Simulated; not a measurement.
I need a comparison of dispersion corrections of ClFH2SSi2, SMILES F[SiH]1S[SiH]1Cl. Use the program's Python interface. Settings (for the species named): revPBE, def2-SVP basis, multiplicity 1, D3BJ dispersion.

```xyz
7

F    -1.1143   -1.8594    1.1065
Si   -0.7851   -0.2948    0.8071
S     1.3161   -0.0602    0.9115
Si    0.4911    0.1698   -0.9990
Cl    0.5770    2.0847   -1.6204
H    -1.4409    0.7272    1.6855
H     1.0173   -0.8353   -1.9369
```

Script `disp_clfh2ssi2.py`:
```python
import dft


def main() -> None:
    geometry_ang = [
        ('F', [-1.1143, -1.8594, 1.1065]),
        ('Si', [-0.7851, -0.2948, 0.8071]),
        ('S', [1.3161, -0.0602, 0.9115]),
        ('Si', [0.4911, 0.1698, -0.999]),
        ('Cl', [0.577, 2.0847, -1.6204]),
        ('H', [-1.4409, 0.7272, 1.6855]),
        ('H', [1.0173, -0.8353, -1.9369]),
    ]
    clfh2ssi2 = dft.Crystal.molecule()
    for symbol, xyz in geometry_ang:
        clfh2ssi2 = clfh2ssi2.atom(symbol, xyz)

    calculation = clfh2ssi2.calculation().basis(gaussian='def2-SVP')
    for name in ['revpbe', 'r2scan']:
        for correction in ('d3bj', 'd4'):
            report = calculation.functional(name, dispersion=correction).run(threads=1).report
            print(f'{name:8s} {correction:5s} total {report["free_energy_ev"]:.5f} eV, of which dispersion {1000 * report["dispersion"]["energy"]["ev"]:.2f} meV')


if __name__ == '__main__':
    main()
```

```console
$ python disp_clfh2ssi2.py
revpbe   d3bj  total -41843.45532 eV, of which dispersion -552.68 meV
revpbe   d4    total -41843.54244 eV, of which dispersion -639.79 meV
DeckWarning: the engine holds no damping parameters fitted to this dispersion correction and functional, so the run takes those fitted to r2scan beside the three-body term, which d3bj leaves out (hamiltonian.dispersion, under Limitations)
r2scan   d3bj  total -41847.71874 eV, of which dispersion -65.87 meV
r2scan   d4    total -41847.70945 eV, of which dispersion -56.58 meV
```
(Warnings from the package without file and line.)

Reading the output:
- Total energies depend on the basis set; only differences at equal settings carry meaning.
- The geometry is a force-field or estimated start, not a minimum of this method, and the basis set is short of its limit. D4 holds the three-body term, and d3bj doesn't.
- A dispersion term here runs with damping parameters fitted for another variant or functional.
- Hardware and time: 19 s on 1 thread of Arm Neoverse V2 (shared host), peak memory 0.21 GiB.

(Lines on the test bed's own set-up are left out of the output.)
